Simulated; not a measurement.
# Zn3N4: what a guessed cell relaxes into, part 2 of 3

Where does this trial cell of Zn3N4 go when cell and atoms are let free?

DFT PBE, scalar-relativistic, plane waves, PAW. Earlier steps stand in the parts before.

### Step 3. A loose first relaxation

File input.yaml:

```yaml
crystal:
  lattice:
    - [4.0995938, 0.0, 0.0]
    - [0.0, 4.0995938, 0.0]
    - [0.0, 0.0, 4.0995938]
  atoms:
    - { symbol: Zn, position: [0.5, 0.5, 0.0] }
    - { symbol: Zn, position: [0.0, 0.5, 0.5] }
    - { symbol: Zn, position: [0.5, 0.0, 0.5] }
    - { symbol: "N", position: [0.5, 0.5, 0.5] }
    - { symbol: "N", position: [0.5, 0.0, 0.0] }
    - { symbol: "N", position: [0.0, 0.5, 0.0] }
    - { symbol: "N", position: [0.0, 0.0, 0.5] }
basis:
  ecutwfc: 420
kpoints:
  mp_grid: { grid: [4, 4, 4] }
hamiltonian:
  xc: pbe
scf:
  occupations: { method: gaussian, width: 0.1 }
  lower_state_search: "off"
output:
  forces: true
  stress: true
  eigenvalues: true
relax:
  adjacent_minimum: "off"
  f_tol: 0.04
  max_steps: 70
  cell: { stress_tol: 0.4 }
```

Command:

```bash
$ dft run input.yaml --threads 1 --pin off --max-ram 2048MiB --backend cpu --events-out ev --progress --plain --runs-dir out
```

Log:

```text
Warning: RAYON_NUM_THREADS=1 ignored (pool sized by the plan → 1); use --threads N
Engine: dft, x86_64-unknown-linux-gnu
Pseudopotentials: kind: paw
Pseudopotential: Zn, paw, valence charge 12, recommended cutoff 420 eV (normal), Zn.paw
Pseudopotential: N, paw, valence charge 5, recommended cutoff 420 eV (normal), N.paw
Functional definition: PBE
  parameter kappa = 0.804
  parameter beta = 0.06672455060314922
  exchange = pbe_x(kappa = kappa, mu = beta*pi^2/3)
  correlation = pbe_c(beta = beta)
Crystal: 7 atoms, lattice volume = 68.901 Å³
Basis set: ecut = 420 eV, 1357 PW (Γ), exchange–correlation on 60×60×60 points (8 copies of the dense FFT grid, shifted against one another)
Bands: 35, of which v1, the nominal top of the filled ones, is band 28 counted from 1 (27 counted from 0)
Symmetry: 48 space group operations
Space group: Pm-3m (ITA 221), of the structure as read, at distance tolerance 4.1e-5 Å
k-points: 10 of 64
Non-local potential: Zn, projectors of the file, l = 0: 2, l = 1: 2, l = 2: 3, l = 3: 1
Non-local potential: N, projectors of the file, l = 0: 2, l = 1: 2, l = 2: 1
PAW form: soft (Blöchl's): semilocal exchange-correlation on the pseudo side does not see the compensation charge
PAW one-centre angular grid: Zn, 590 points (default); XC on 64 Gauss nodes
PAW one-centre angular grid: N, 110 points (default); XC on 64 Gauss nodes
Initial density: superposition of atomic densities (neutral atoms: chi_scale 0, normalization atom), corrected by the library's trained network
Initial wavefunctions: pseudopotential atomic-orbital guess
Functional: x = pbe(κ = 0.804, μ = 0.2195149727645171), c = pbe(β = 0.06672455060314922)
SCF iter   1: F=—  HF=-11483.118383 eV  |F-HF|=—  |Δ(HF+E_count)|=         —  Δρ=7.12e-3  dr2=9.84e-3  ethr=1.77e-3  ⟨swp⟩=6.5  Hψ=1500  notcnv=0
preconditioner: auto → Kerker (q_TF=auto, 2.636 Å⁻¹)  [metal: Δε(μ)=0.031 eV  Ē_g=11.484 eV  σ=0.100 eV  W_gap=0.17  n_scr=18 (ndim 8)  ℏωp=33.5 eV  f_vac=0.006  D(μ)=6.57/eV (n_scr^D=80)]
SCF iter   2: F=—  HF=-11483.118219 eV  |F-HF|=—  |Δ(HF+E_count)|=   1.65e-4  Δρ=3.15e-3  dr2=2.06e-3  ethr=1.76e-5  ⟨swp⟩=1.7  Hψ=504  notcnv=0
SCF iter   3: F=—  HF=-11483.118497 eV  |F-HF|=—  |Δ(HF+E_count)|=   2.78e-4  Δρ=5.11e-4  dr2=1.83e-4  ethr=3.69e-6  ⟨swp⟩=1.8  Hψ=348  notcnv=0
SCF iter   4: F=—  HF=-11483.118581 eV  |F-HF|=—  |Δ(HF+E_count)|=   8.39e-5  Δρ=3.04e-4  dr2=5.16e-5  ethr=3.26e-7  ⟨swp⟩=2.0  Hψ=567  notcnv=0
SCF iter   5: F=—  HF=-11483.118928 eV  |F-HF|=—  |Δ(HF+E_count)|=   3.47e-4  Δρ=1.06e-4  dr2=1.39e-5  ethr=9.22e-8  ⟨swp⟩=2.0  Hψ=565  notcnv=0
SCF iter   6: F=—  HF=-11483.118937 eV  |F-HF|=—  |Δ(HF+E_count)|=   8.51e-6  Δρ=5.37e-5  dr2=1.60e-6  ethr=2.49e-8  ⟨swp⟩=2.0  Hψ=602  notcnv=0
SCF iter   7: F=-11483.118937 eV  HF=-11483.118937 eV  |F-HF|=3.07e-8  |Δ(HF+E_count)|=   4.51e-7  Δρ=1.03e-5  dr2=4.88e-8  ethr=1.79e-10  ⟨swp⟩=6.7  Hψ=1636  notcnv=0
SCF 1 converged in 7 iterations: F = -11483.118937 eV  dr2 = 4.88e-8
relax step   1: F+E_penalty+E_count = -11483.11893699 eV  Δ(F+E_penalty+E_count) = +0.000e0 eV  max|allowed force component| = 2.705e-29 eV/Å  Δτ_max = 0.0000 Å  P = +13.305 GPa  Ω = 68.901 Å³  (7 SCF iters, dr2 threshold 1.00e-7 eV, accepted)
Crystal: 7 atoms, lattice volume = 71.465 Å³
Basis set: ecut = 420 eV, 1365 PW (Γ), exchange–correlation on 60×60×60 points (8 copies of the dense FFT grid, shifted against one another)
Initial density: handed on by an earlier stage of this run
Initial wavefunctions: those handed on with the density
iter 1 solved again at ethr=8.40e-5 eV; its pass at ethr=3.10e-3 eV (dr2=4.70e-2 eV) is discarded
SCF iter   1: F=—  HF=-11483.270042 eV  |F-HF|=—  |Δ(HF+E_count)|=         —  Δρ=7.69e-3  dr2=4.70e-2  ethr=8.40e-5  ⟨swp⟩=1.0  Hψ=1694  notcnv=0
preconditioner: auto → LDOS  [metal: Δε(μ)=0.027 eV  Ē_g=11.221 eV  σ=0.100 eV  W_gap=0.15  n_scr=18 (ndim 8)  ℏωp=32.9 eV  f_vac=0.011  D(μ)=6.83/eV (n_scr^D=80)  β→1.0]
SCF iter   2: F=—  HF=-11483.263033 eV  |F-HF|=—  |Δ(HF+E_count)|=   7.01e-3  Δρ=3.75e-3  dr2=8.62e-3  ethr=8.40e-5  ⟨swp⟩=1.1  Hψ=351  notcnv=0
SCF iter   3: F=—  HF=-11483.261846 eV  |F-HF|=—  |Δ(HF+E_count)|=   1.19e-3  Δρ=1.43e-3  dr2=9.07e-4  ethr=1.54e-5  ⟨swp⟩=2.4  Hψ=579  notcnv=0
SCF iter   4: F=—  HF=-11483.261886 eV  |F-HF|=—  |Δ(HF+E_count)|=   4.03e-5  Δρ=1.18e-3  dr2=6.28e-4  ethr=1.62e-6  ⟨swp⟩=2.0  Hψ=608  notcnv=0
SCF iter   5: F=—  HF=-11483.261963 eV  |F-HF|=—  |Δ(HF+E_count)|=   7.71e-5  Δρ=1.91e-4  dr2=2.63e-5  ethr=1.12e-6  ⟨swp⟩=2.0  Hψ=523  notcnv=0
SCF iter   6: F=—  HF=-11483.261962 eV  |F-HF|=—  |Δ(HF+E_count)|=   9.78e-7  Δρ=6.03e-5  dr2=2.52e-6  ethr=4.70e-8  ⟨swp⟩=1.7  Hψ=384  notcnv=0
SCF iter   7: F=-11483.261962 eV  HF=-11483.261962 eV  |F-HF|=7.51e-9  |Δ(HF+E_count)|=   1.60e-7  Δρ=6.88e-6  dr2=2.85e-8  ethr=1.25e-9  ⟨swp⟩=6.0  Hψ=1466  notcnv=0
SCF 2 converged in 7 iterations: F = -11483.261962 eV  dr2 = 2.85e-8
relax step   2: F+E_penalty+E_count = -11483.26196174 eV  Δ(F+E_penalty+E_count) = -1.430e-1 eV  max|allowed force component| = 1.260e-29 eV/Å  Δτ_max = 0.0000 Å  P = +6.250 GPa  Ω = 71.465 Å³  energy of the carried Pulay correction = -1.170e-2 eV  (7 SCF iters, dr2 threshold 7.00e-7 eV, accepted)
Crystal: 7 atoms, lattice volume = 73.900 Å³
Basis set: ecut = 420 eV, 1419 PW (Γ), exchange–correlation on 60×60×60 points (8 copies of the dense FFT grid, shifted against one another)
iter 1 solved again at ethr=6.93e-5 eV; its pass at ethr=3.10e-3 eV (dr2=3.88e-2 eV) is discarded
SCF iter   1: F=—  HF=-11483.308459 eV  |F-HF|=—  |Δ(HF+E_count)|=         —  Δρ=6.66e-3  dr2=3.88e-2  ethr=6.93e-5  ⟨swp⟩=1.0  Hψ=1737  notcnv=0
preconditioner: auto → LDOS  [metal: Δε(μ)=0.032 eV  Ē_g=10.947 eV  σ=0.100 eV  W_gap=0.18  n_scr=26 (ndim 8)  ℏωp=32.3 eV  f_vac=0.013  D(μ)=6.65/eV (n_scr^D=80)  β→1.0]
SCF iter   2: F=—  HF=-11483.303069 eV  |F-HF|=—  |Δ(HF+E_count)|=   5.39e-3  Δρ=3.12e-3  dr2=6.05e-3  ethr=6.92e-5  ⟨swp⟩=1.1  Hψ=351  notcnv=0
SCF iter   3: F=—  HF=-11483.302324 eV  |F-HF|=—  |Δ(HF+E_count)|=   7.44e-4  Δρ=1.22e-3  dr2=6.83e-4  ethr=1.08e-5  ⟨swp⟩=2.4  Hψ=581  notcnv=0
SCF iter   4: F=—  HF=-11483.302561 eV  |F-HF|=—  |Δ(HF+E_count)|=   2.36e-4  Δρ=9.21e-4  dr2=4.02e-4  ethr=1.22e-6  ⟨swp⟩=2.0  Hψ=606  notcnv=0
SCF iter   5: F=—  HF=-11483.302432 eV  |F-HF|=—  |Δ(HF+E_count)|=   1.28e-4  Δρ=1.03e-4  dr2=8.06e-6  ethr=7.18e-7  ⟨swp⟩=2.0  Hψ=543  notcnv=0
SCF iter   6: F=—  HF=-11483.302433 eV  |F-HF|=—  |Δ(HF+E_count)|=   6.37e-7  Δρ=3.79e-5  dr2=9.56e-7  ethr=1.44e-8  ⟨swp⟩=2.0  Hψ=581  notcnv=0
SCF iter   7: F=-11483.302433 eV  HF=-11483.302433 eV  |F-HF|=2.25e-9  |Δ(HF+E_count)|=   2.43e-8  Δρ=5.15e-6  dr2=1.16e-8  ethr=1.25e-9  ⟨swp⟩=5.8  Hψ=1478  notcnv=0
SCF 3 converged in 7 iterations: F = -11483.302433 eV  dr2 = 1.16e-8
relax step   3: F+E_penalty+E_count = -11483.30243310 eV  Δ(F+E_penalty+E_count) = -4.047e-2 eV  max|allowed force component| = 1.031e-29 eV/Å  Δτ_max = 0.0000 Å  P = +0.646 GPa  Ω = 73.900 Å³  energy of the carried Pulay correction = -2.243e-2 eV  (7 SCF iters, dr2 threshold 7.00e-7 eV, accepted)
Crystal: 7 atoms, lattice volume = 74.192 Å³
iter 1 solved again at ethr=9.46e-7 eV; its pass at ethr=3.10e-3 eV (dr2=5.30e-4 eV) is discarded
SCF iter   1: F=—  HF=-11483.301680 eV  |F-HF|=—  |Δ(HF+E_count)|=         —  Δρ=7.47e-4  dr2=4.99e-4  ethr=9.46e-7  ⟨swp⟩=2.0  Hψ=1551  notcnv=0
preconditioner: auto → LDOS  [metal: Δε(μ)=0.039 eV  Ē_g=10.882 eV  σ=0.100 eV  W_gap=0.22  n_scr=26 (ndim 8)  ℏωp=32.3 eV  f_vac=0.013  D(μ)=6.62/eV (n_scr^D=80)  β→1.0]
SCF iter   2: F=—  HF=-11483.301805 eV  |F-HF|=—  |Δ(HF+E_count)|=   1.25e-4  Δρ=3.82e-4  dr2=8.97e-5  ethr=8.92e-7  ⟨swp⟩=1.1  Hψ=351  notcnv=0
SCF iter   3: F=—  HF=-11483.301795 eV  |F-HF|=—  |Δ(HF+E_count)|=   9.48e-6  Δρ=1.58e-4  dr2=9.41e-6  ethr=1.60e-7  ⟨swp⟩=2.0  Hψ=564  notcnv=0
SCF iter   4: F=—  HF=-11483.301796 eV  |F-HF|=—  |Δ(HF+E_count)|=   4.32e-7  Δρ=1.20e-4  dr2=6.90e-6  ethr=1.68e-8  ⟨swp⟩=2.0  Hψ=604  notcnv=0
SCF iter   5: F=—  HF=-11483.301794 eV  |F-HF|=—  |Δ(HF+E_count)|=   2.04e-6  Δρ=3.37e-5  dr2=7.62e-7  ethr=1.23e-8  ⟨swp⟩=2.0  Hψ=506  notcnv=0
SCF iter   6: F=-11483.301793 eV  HF=-11483.301793 eV  |F-HF|=6.61e-8  |Δ(HF+E_count)|=   1.20e-7  Δρ=8.98e-6  dr2=5.60e-8  ethr=1.25e-9  ⟨swp⟩=4.4  Hψ=1215  notcnv=0
SCF 4 converged in 6 iterations: F = -11483.301793 eV  dr2 = 5.60e-8
relax step   4: F+E_penalty+E_count = -11483.30179340 eV  Δ(F+E_penalty+E_count) = +6.397e-4 eV  max|allowed force component| = 1.023e-29 eV/Å  Δτ_max = 0.0000 Å  P = +0.038 GPa  Ω = 74.192 Å³  energy of the carried Pulay correction = -2.369e-2 eV  (6 SCF iters, dr2 threshold 7.00e-7 eV, accepted)
Initial wavefunctions: pseudopotential atomic-orbital guess (no wavefunctions were taken with the density)
iter 1 solved again at ethr=2.81e-7 eV; its pass at ethr=3.10e-3 eV (dr2=1.57e-4 eV) is discarded
SCF iter   1: F=—  HF=-11483.329006 eV  |F-HF|=—  |Δ(HF+E_count)|=         —  Δρ=8.18e-4  dr2=4.23e-5  ethr=2.81e-7  ⟨swp⟩=3.0  Hψ=2350  notcnv=0
preconditioner: auto → LDOS  [metal: Δε(μ)=0.042 eV  Ē_g=10.877 eV  σ=0.100 eV  W_gap=0.23  n_scr=26 (ndim 8)  ℏωp=32.3 eV  f_vac=0.012  D(μ)=6.59/eV (n_scr^D=80)  β→1.0]
SCF iter   2: F=—  HF=-11483.331672 eV  |F-HF|=—  |Δ(HF+E_count)|=   2.67e-3  Δρ=4.10e-4  dr2=9.73e-5  ethr=7.56e-8  ⟨swp⟩=2.0  Hψ=631  notcnv=0
SCF iter   3: F=—  HF=-11483.331650 eV  |F-HF|=—  |Δ(HF+E_count)|=   2.27e-5  Δρ=1.38e-4  dr2=1.09e-5  ethr=7.56e-8  ⟨swp⟩=2.0  Hψ=566  notcnv=0
SCF iter   4: F=—  HF=-11483.331650 eV  |F-HF|=—  |Δ(HF+E_count)|=   6.83e-7  Δρ=1.81e-4  dr2=1.61e-5  ethr=1.95e-8  ⟨swp⟩=2.0  Hψ=610  notcnv=0
SCF iter   5: F=—  HF=-11483.331652 eV  |F-HF|=—  |Δ(HF+E_count)|=   2.00e-6  Δρ=2.98e-5  dr2=4.54e-7  ethr=1.95e-8  ⟨swp⟩=2.0  Hψ=544  notcnv=0
SCF iter   6: F=—  HF=-11483.331646 eV  |F-HF|=—  |Δ(HF+E_count)|=   6.13e-6  Δρ=6.69e-6  dr2=2.47e-8  ethr=8.10e-10  ⟨swp⟩=2.5  Hψ=547  notcnv=0
SCF iter   7: F=-11483.331646 eV  HF=-11483.331646 eV  |F-HF|=1.47e-10  |Δ(HF+E_count)|=  1.64e-10  Δρ=1.39e-6  dr2=1.86e-9  ethr=8.00e-12  ⟨swp⟩=3.6  Hψ=1515  notcnv=0
SCF 5 converged in 7 iterations: F = -11483.331646 eV  dr2 = 1.86e-9
relax step   5: F+E_penalty+E_count = -11483.33164630 eV  Δ(F+E_penalty+E_count) = -2.985e-2 eV  max|allowed force component| = 6.691e-30 eV/Å  Δτ_max = 0.0000 Å  P = +0.549 GPa  Ω = 74.192 Å³  stress off target by 5.49e-1 GPa  SCF on the basis re-selected at this cell (its energy is not comparable with the rows above)  (7 SCF iters)
basis re-selected at this cell: Δ(F+E_penalty+E_count) = -2.985e-2 eV, ΔP = +0.511 GPa vs the last step (what re-selecting the basis moved, of the pressure what is left beyond the Pulay correction that the steps carried, after the strain that the cell walked since its last selection, with what the two solves' SCF thresholds leave and, on support functions, any second-order correction that the steps lacked; it is no measure of the basis error at this ecutwfc). This SCF's stress stands 5.49e-1 GPa from its target on what of the cell is left free (relax.cell.stress_tol is 4.00e-1 GPa) and its largest allowed force component is 6.69e-30 eV/Å (relax.f_tol is 4.00e-2 eV/Å): not within both, so this SCF does not close the relaxation
Crystal: 7 atoms, lattice volume = 74.456 Å³
iter 1 solved again at ethr=7.36e-7 eV; its pass at ethr=3.10e-3 eV (dr2=4.12e-4 eV) is discarded
SCF iter   1: F=—  HF=-11483.330828 eV  |F-HF|=—  |Δ(HF+E_count)|=         —  Δρ=6.69e-4  dr2=4.08e-4  ethr=7.36e-7  ⟨swp⟩=2.0  Hψ=1437  notcnv=0
preconditioner: auto → LDOS  [metal: Δε(μ)=0.039 eV  Ē_g=10.854 eV  σ=0.100 eV  W_gap=0.22  n_scr=26 (ndim 8)  ℏωp=32.2 eV  f_vac=0.012  D(μ)=6.60/eV (n_scr^D=80)  β→1.0]
SCF iter   2: F=—  HF=-11483.330950 eV  |F-HF|=—  |Δ(HF+E_count)|=   1.22e-4  Δρ=3.33e-4  dr2=6.67e-5  ethr=7.29e-7  ⟨swp⟩=1.1  Hψ=351  notcnv=0
SCF iter   3: F=—  HF=-11483.330942 eV  |F-HF|=—  |Δ(HF+E_count)|=   7.75e-6  Δρ=1.57e-4  dr2=1.02e-5  ethr=1.19e-7  ⟨swp⟩=2.1  Hψ=556  notcnv=0
SCF iter   4: F=—  HF=-11483.330942 eV  |F-HF|=—  |Δ(HF+E_count)|=   4.43e-7  Δρ=1.15e-4  dr2=6.38e-6  ethr=1.82e-8  ⟨swp⟩=2.0  Hψ=604  notcnv=0
SCF iter   5: F=-11483.330939 eV  HF=-11483.330940 eV  |F-HF|=6.11e-7  |Δ(HF+E_count)|=   1.89e-6  Δρ=2.93e-5  dr2=5.71e-7  ethr=1.25e-9  ⟨swp⟩=3.5  Hψ=1449  notcnv=0
SCF 6 converged in 5 iterations: F = -11483.330939 eV  dr2 = 5.71e-7
relax step   6: F+E_penalty+E_count = -11483.33093944 eV  Δ(F+E_penalty+E_count) = +7.069e-4 eV  max|allowed force component| = 4.057e-30 eV/Å  Δτ_max = 0.0000 Å  P = +0.031 GPa  Ω = 74.456 Å³  energy of the carried Pulay correction = -1.181e-3 eV  (5 SCF iters, dr2 threshold 7.00e-7 eV, accepted)
iter 1 solved again at ethr=2.16e-7 eV; its pass at ethr=3.10e-3 eV (dr2=1.21e-4 eV) is discarded
SCF iter   1: F=—  HF=-11483.332651 eV  |F-HF|=—  |Δ(HF+E_count)|=         —  Δρ=5.49e-5  dr2=1.41e-6  ethr=2.16e-7  ⟨swp⟩=3.1  Hψ=2324  notcnv=0
preconditioner: auto → LDOS  [metal: Δε(μ)=0.041 eV  Ē_g=10.851 eV  σ=0.100 eV  W_gap=0.23  n_scr=26 (ndim 8)  ℏωp=32.2 eV  f_vac=0.012  D(μ)=6.58/eV (n_scr^D=80)  β→1.0]
SCF iter   2: F=—  HF=-11483.332828 eV  |F-HF|=—  |Δ(HF+E_count)|=   1.76e-4  Δρ=3.94e-5  dr2=9.67e-7  ethr=2.51e-9  ⟨swp⟩=2.1  Hψ=596  notcnv=0
SCF iter   3: F=—  HF=-11483.332827 eV  |F-HF|=—  |Δ(HF+E_count)|=   2.12e-7  Δρ=1.42e-5  dr2=1.15e-7  ethr=1.73e-9  ⟨swp⟩=2.0  Hψ=518  notcnv=0
SCF iter   4: F=—  HF=-11483.332827 eV  |F-HF|=—  |Δ(HF+E_count)|=   5.78e-8  Δρ=2.31e-5  dr2=2.46e-7  ethr=2.05e-10  ⟨swp⟩=2.0  Hψ=622  notcnv=0  recentre
SCF iter   5: F=-11483.332827 eV  HF=-11483.332827 eV  |F-HF|=1.91e-9  |Δ(HF+E_count)|=   8.63e-8  Δρ=2.61e-6  dr2=4.17e-9  ethr=8.00e-12  ⟨swp⟩=4.2  Hψ=1627  notcnv=0
SCF 7 converged in 5 iterations: F = -11483.332827 eV  dr2 = 4.17e-9
relax step   7: F+E_penalty+E_count = -11483.33282726 eV  Δ(F+E_penalty+E_count) = -1.888e-3 eV  max|allowed force component| = 6.189e-30 eV/Å  Δτ_max = 0.0000 Å  P = +0.033 GPa  Ω = 74.456 Å³  stress off target by 3.29e-2 GPa  SCF on the basis re-selected at this cell (its energy is not comparable with the rows above)  (5 SCF iters)
basis re-selected at this cell: Δ(F+E_penalty+E_count) = -1.888e-3 eV, ΔP = +0.002 GPa vs the last step (what re-selecting the basis moved, of the pressure what is left beyond the Pulay correction that the steps carried, after the strain that the cell walked since its last selection, with what the two solves' SCF thresholds leave and, on support functions, any second-order correction that the steps lacked; it is no measure of the basis error at this ecutwfc). This SCF's stress stands 3.29e-2 GPa from its target on what of the cell is left free (relax.cell.stress_tol is 4.00e-1 GPa) and its largest allowed force component is 6.19e-30 eV/Å (relax.f_tol is 4.00e-2 eV/Å): within both
SCF converged after 5 iterations
Free energy (F): -11483.332827 eV
Harris-Foulkes:  -11483.332827 eV  (|F-HF|=1.91e-9)
Internal energy: -11483.299927 eV  (E = F + TS)
E sigma→0 (E₀):  -11483.316377 eV
Entropy (-TS):   -0.032901 eV (-4.700 meV/atom)
Fermi energy:    8.433292 eV
--- Per-component energies (eV) ---
  E_band       = 140.458675
  E_kinetic    = 891.288260
  E_local      = -5640.205352  (includes V_loc(G=0)·N_el)
  E_nonlocal   = 2024.129671
  E_hartree    = 2284.901636
  E_xc         = -645.934567
  E_vxc        = -453.777125  (∫ρ·V_xc dr)
  E_paw        = -5982.379026  (= ΣΔE_a)
  E_vpaw       = -1250.777177  (= ΣTr[D̂ρ^β])
  E_aug_tail   = -0.000984  (compensation charges beyond the density's cutoff)
  E_ewald      = -4415.099565
  E_smearing   = -0.032901  (= −TS)
  E_closure    = 0.000000  (closes the sum)
  Σ components = -11483.332827   (vs F -11483.332827, Δ=0.00e0)
--- Forces (eV/Å), atoms counted from 1 ---
  atom   1  Zn    -0.00000000    -0.00000000     0.00000000
  atom   2  Zn     0.00000000     0.00000000    -0.00000000
  atom   3  Zn    -0.00000000     0.00000000     0.00000000
  atom   4  N     -0.00000000     0.00000000    -0.00000000
  atom   5  N      0.00000000    -0.00000000     0.00000000
  atom   6  N     -0.00000000     0.00000000    -0.00000000
  atom   7  N      0.00000000     0.00000000     0.00000000
  max |Σ_I F_I| component: 3.22e-30 eV/Å
--- Stress (GPa, compression-positive) ---
        0.032858       0.000000      -0.000000
        0.000000       0.032858      -0.000000
       -0.000000      -0.000000       0.032858
  P = ⅓ Tr σ = 0.0329 GPa (0.329 kbar)
--- Band table (eV; the first three rows and the last of 10) ---
  k-point 0: bands = ["-7.2607", "-4.8825", "-4.5941", "-4.5941", "2.1186", "2.1186", "2.1186", "2.6288", "2.6288", "2.6392", "2.6392", "2.6392", "2.7525", "2.9491", "2.9491", "2.9491", "3.2948", "3.2948", "3.2948", "3.5049", "3.5049", "3.9635", "6.3879", "6.3879", "6.3879", "7.1573", "7.1573", "7.1573", "8.8367", "8.8367", "8.8367", "12.9775", "12.9896", "12.9896", "18.7379"]
  k-point 1: bands = ["-6.9344", "-5.0736", "-4.6904", "-4.4578", "1.9732", "2.1152", "2.1152", "2.1424", "2.2496", "2.3636", "2.4451", "2.4451", "2.6167", "2.6488", "2.6599", "2.6599", "2.9492", "3.2769", "3.7137", "3.9968", "3.9968", "5.3932", "6.2028", "6.2028", "6.3981", "7.0294", "7.2032", "7.2032", "8.1863", "8.6893", "8.6893", "14.0909", "14.3534", "14.3963", "19.4199"]
  k-point 2: bands = ["-6.3226", "-5.6976", "-4.6519", "-4.3085", "1.6615", "1.6985", "1.9015", "2.1545", "2.1545", "2.1688", "2.2134", "2.2134", "2.5917", "2.5932", "2.5932", "2.6526", "2.9493", "3.1933", "3.6880", "4.6694", "4.6694", "5.7196", "5.7196", "6.4031", "6.5250", "6.8348", "7.4045", "7.4045", "7.4506", "8.4874", "8.4874", "15.7374", "16.0949", "16.2558", "19.7039"]
  k-point 9: bands = ["-5.2315", "-4.6760", "-4.6760", "-4.6760", "0.6914", "0.6914", "0.6914", "1.6152", "1.6152", "1.6152", "1.6449", "1.8159", "1.8159", "1.8159", "2.6599", "2.6599", "2.8260", "2.8260", "2.8260", "3.8319", "3.8319", "3.8319", "6.1016", "9.2160", "9.2160", "9.4945", "9.4945", "9.4945", "9.5145", "9.5145", "9.5145", "15.4624", "16.2578", "16.2578", "16.2578"]
--- Relaxed structure (5 steps of the walk, 5 accepted, 2 SCFs on fresh bases) ---
  F+E_penalty+E_count = -11483.33282726 eV   max|allowed force component| = 6.189e-30 eV/Å   (the final SCF, on the basis selected at the relaxed cell)
  cell:  # Å, volume = 74.4565 Å³
    - [4.2069517991127245, 5.1358131850326295e-34, -3.851859888774472e-34]
    - [1.5407439555097885e-33, 4.2069517991127245, 8.024708101613482e-36]
    - [1.283953296258157e-34, 8.024708101613482e-36, 4.2069517991127245]
  atoms:
    - { symbol: Zn, position: [0.5, 0.5, 2.2720283487371967e-37] }
    - { symbol: Zn, position: [-2.0098712326394498e-37, 0.5, 0.5] }
    - { symbol: Zn, position: [0.5, 6.116999400835772e-38, 0.5] }
    - { symbol: N, position: [0.5, 0.5, 0.5] }
    - { symbol: N, position: [0.5, -6.628456481028645e-49, -1.747714114470631e-38] }
    - { symbol: N, position: [2.883728289520223e-37, 0.5, -7.864713515306837e-38] }
    - { symbol: N, position: [2.8837282895534722e-37, 1.2233998801561226e-37, 0.5] }
```

Wall time 7.4 s (1 thread of Intel Xeon 6975P-C (Granite Rapids), shared host); peak memory 0.37 GiB.

Step by step:

| step | energy from step 1 (eV/cell) | largest force component (eV/Å) | pressure (GPa) | volume (Å³) |
| --- | --- | --- | --- | --- |
| 1 | 0.0000 | 0.0000 | 13.30 | 68.90 |
| 2 | -0.1430 | 0.0000 | 6.25 | 71.46 |
| 3 | -0.1835 | 0.0000 | 0.65 | 73.90 |
| 4 | -0.1829 | 0.0000 | 0.04 | 74.19 |
| 5 | -0.2127 | 0.0000 | 0.55 | 74.19 |
| 6 | -0.2120 | 0.0000 | 0.03 | 74.46 |
| 7 | -0.2139 | 0.0000 | 0.03 | 74.46 |

Step 1 is the start. Steps 5, 7 each repeat the geometry before them on a plane-wave basis chosen anew, so the energy can jump there without any move.

|  | before | after | change |
| --- | --- | --- | --- |
| a (Å) | 4.100 | 4.207 | +2.6 % |
| b (Å) | 4.100 | 4.207 | +2.6 % |
| c (Å) | 4.100 | 4.207 | +2.6 % |
| volume (Å³/atom) | 9.84 | 10.64 | +8.1 % |
| shortest distance (Å) | 2.050 | 2.103 | +2.6 % |
| space group (0.01 Å) | Pm-3m | Pm-3m | same |

The run keeps the 48 symmetry operations of the start, so it could not have lowered the symmetry.

[end of part 2 of 3]
